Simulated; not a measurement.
# C2H4AlCl (SMILES C=[CH][AlH][Cl]): wB97X/def2-SVP

Aim: the vertical singlet–triplet gap of C2H4AlCl at wB97X/def2-SVP, from 2 runs. 

The calculation is run with an electronic-structure code.

55 further runs of the same task are left out: 55 set aside as unsound or not needed. Runs told in other sessions of the task aren't counted.

## (1) The system as given

The species is C2H4AlCl (8 atoms), meant as a singlet with charge 0. SMILES: `C=[CH][AlH][Cl]`. The coordinates come from a PBE0-D4/def2-TZVP relaxation. This is one conformer, not always the lowest.

Bond lengths: C1–C2 1.335 Å, C2–Al3 1.929 Å, Al3–Cl4 2.104 Å, C1–H5 1.088 Å, C1–H6 1.088 Å, C2–H7 1.090 Å, Al3–H8 1.576 Å. Angles: C1–C2–Al3 121.5°, C2–Al3–Cl4 116.6°, C1–C2–H7 117.1°, Al3–C2–H7 121.4°, C2–C1–H5 121.8°, C2–C1–H6 122.6°, C2–Al3–H8 125.7°, Cl4–Al3–H8 117.6°, H5–C1–H6 115.6°.

## (2) A single-point energy at wB97X/def2-SVP

job.yaml reads:

```yaml
basis:
  gaussian: {orbitals: def2-SVP}
crystal:
  periodic: [false, false, false]
  atoms:
    - {symbol: C, position_ang: [-0.360500, 1.303800, -0.310600]}
    - {symbol: C, position_ang: [0.455600, 0.478900, 0.350300]}
    - {symbol: Al, position_ang: [0.279600, -1.437300, 0.212700]}
    - {symbol: Cl, position_ang: [-1.264200, -2.156100, -1.022900]}
    - {symbol: H, position_ang: [-1.156200, 0.930300, -0.951000]}
    - {symbol: H, position_ang: [-0.276800, 2.387000, -0.246600]}
    - {symbol: H, position_ang: [1.226800, 0.936000, 0.970800]}
    - {symbol: H, position_ang: [1.187800, -2.499800, 0.941600]}
hamiltonian: {xc: {name: wB97X}}
output: {orbitals: {seedname: orbitals}}
accuracy: high
```

Command:

```
$ dft run job.yaml --threads 1 --pin off --max-ram 3480MiB --events-out events.jsonl --progress --plain --runs-dir runs
```

Log:

```text
Warning: RAYON_NUM_THREADS=1 ignored (pool sized by the plan → 1); use --threads N
Functional definition: wB97X
  name "wB97X"
  parameter omega = 0.3/bohr
  parameter cx = 0.157706
  parameter cx1 = 0.726479
  parameter cx2 = 1.04760
  parameter cx3 = -5.70635
  parameter cx4 = 13.2794
  parameter css1 = -4.33879
  parameter css2 = 18.2308
  parameter css3 = -31.7430
  parameter css4 = 17.2901
  parameter cos1 = 2.37031
  parameter cos2 = -11.3995
  parameter cos3 = 6.58405
  parameter cos4 = -3.78132
  exchange = spin_sum(e_x_unif_sr(omega)*poly(b97_u_x, 1 - cx, cx1, cx2, cx3, cx4)) + cx*exact_x_sr(omega)
      + exact_x_lr(omega)
  correlation = spin_sum(e_c_pw_same_spin*poly(b97_u_same, 1, css1, css2, css3, css4))
      + integral(e_c_pw_opposite_spin*poly(b97_u_opposite, 1, cos1, cos2, cos3, cos4))
1846 factors; integrals over basis functions are off by at most 6.7e-9 eV
378 factors; integrals over basis functions are off by at most 1.7e-9 eV
mean field evaluation 1: about -21249.0299 eV, gradient 3.0e1 eV
mean field evaluation 2: about -21250.4838 eV, gradient 2.0e1 eV
mean field evaluation 4: about -21251.4572 eV, gradient 7.9e-1 eV
mean field evaluation 8: about -21251.5548 eV, gradient 1.3e-2 eV
mean field evaluation 16: about -21251.5548 eV, gradient 1.1e-5 eV
mean field -21251.55483230 eV, -780.9802352657 hartree, gradient 5.8e-8 eV, S^2 0.000000; 0 other end points of the search recorded, 0 dependent functions left out
reference -21251.55482920 eV, -780.9802351520 hartree; 23, 23 occupied and 61, 61 virtual orbitals, 1846 factors
Total energy: -21251.55482920 eV, -780.9802351520 hartree
```

Run time: 43 s. Hardware: 1 thread of Arm Neoverse N1, shared host; peak memory 0.49 GiB.

## (3) The triplet

run.yaml reads:

```yaml
crystal:
  periodic: [false, false, false]
  atoms:
    - {symbol: C, position_ang: [-0.360500, 1.303800, -0.310600]}
    - {symbol: C, position_ang: [0.455600, 0.478900, 0.350300]}
    - {symbol: Al, position_ang: [0.279600, -1.437300, 0.212700]}
    - {symbol: Cl, position_ang: [-1.264200, -2.156100, -1.022900]}
    - {symbol: H, position_ang: [-1.156200, 0.930300, -0.951000]}
    - {symbol: H, position_ang: [-0.276800, 2.387000, -0.246600]}
    - {symbol: H, position_ang: [1.226800, 0.936000, 0.970800]}
    - {symbol: H, position_ang: [1.187800, -2.499800, 0.941600]}
basis:
  gaussian: {orbitals: def2-SVP}
magnetization: {spin_polarized: true, initial_magnetization: 2}
hamiltonian: {xc: {name: wB97X}}
accuracy: high
output: {orbitals: {seedname: orbitals}}
```

Command:

```
$ dft run run.yaml --threads 1 --pin off --max-ram 3480MiB --events-out events.jsonl --progress --plain --runs-dir runs
```

Log, cut to the lines that bear on the results:

```text
Warning: RAYON_NUM_THREADS=1 ignored (pool sized by the plan → 1); use --threads N
[... 2 set-up lines as earlier in the session ...]
[...]
      + exact_x_lr(omega)
[...]
      + integral(e_c_pw_opposite_spin*poly(b97_u_opposite, 1, cos1, cos2, cos3, cos4))
1846 factors; integrals over basis functions are off by at most 6.7e-9 eV
378 factors; integrals over basis functions are off by at most 1.7e-9 eV
[...]
mean field -21247.43611702 eV, -780.8288752710 hartree, gradient 9.0e-8 eV, S^2 2.005728; 2 other end points of the search recorded, 0 dependent functions left out
reference -21247.43611413 eV, -780.8288751648 hartree; 24, 22 occupied and 60, 62 virtual orbitals, 1846 factors
Total energy: -21247.43611413 eV, -780.8288751648 hartree
```

It took 2 min on 1 thread of Arm Neoverse N1, shared host; peak memory 0.85 GiB.

## (4) Results

At wB97X/def2-SVP:

```
                                        quantity          value
                           singlet: total energy  -780.98024 Eh
                            singlet: HOMO energy      -10.61 eV
                            singlet: LUMO energy        0.44 eV
                          singlet: HOMO–LUMO gap       11.05 eV
                           triplet: total energy  -780.82888 Eh
     triplet: HOMO energy (highest over α and β)       -6.42 eV
      triplet: LUMO energy (lowest over α and β)       -2.98 eV
                                   triplet: ⟨S²⟩          2.006
vertical energy of the triplet above the singlet       4.119 eV
```

**Reading.** At this shape the triplet lies 4.12 eV (397 kJ/mol) above the singlet.
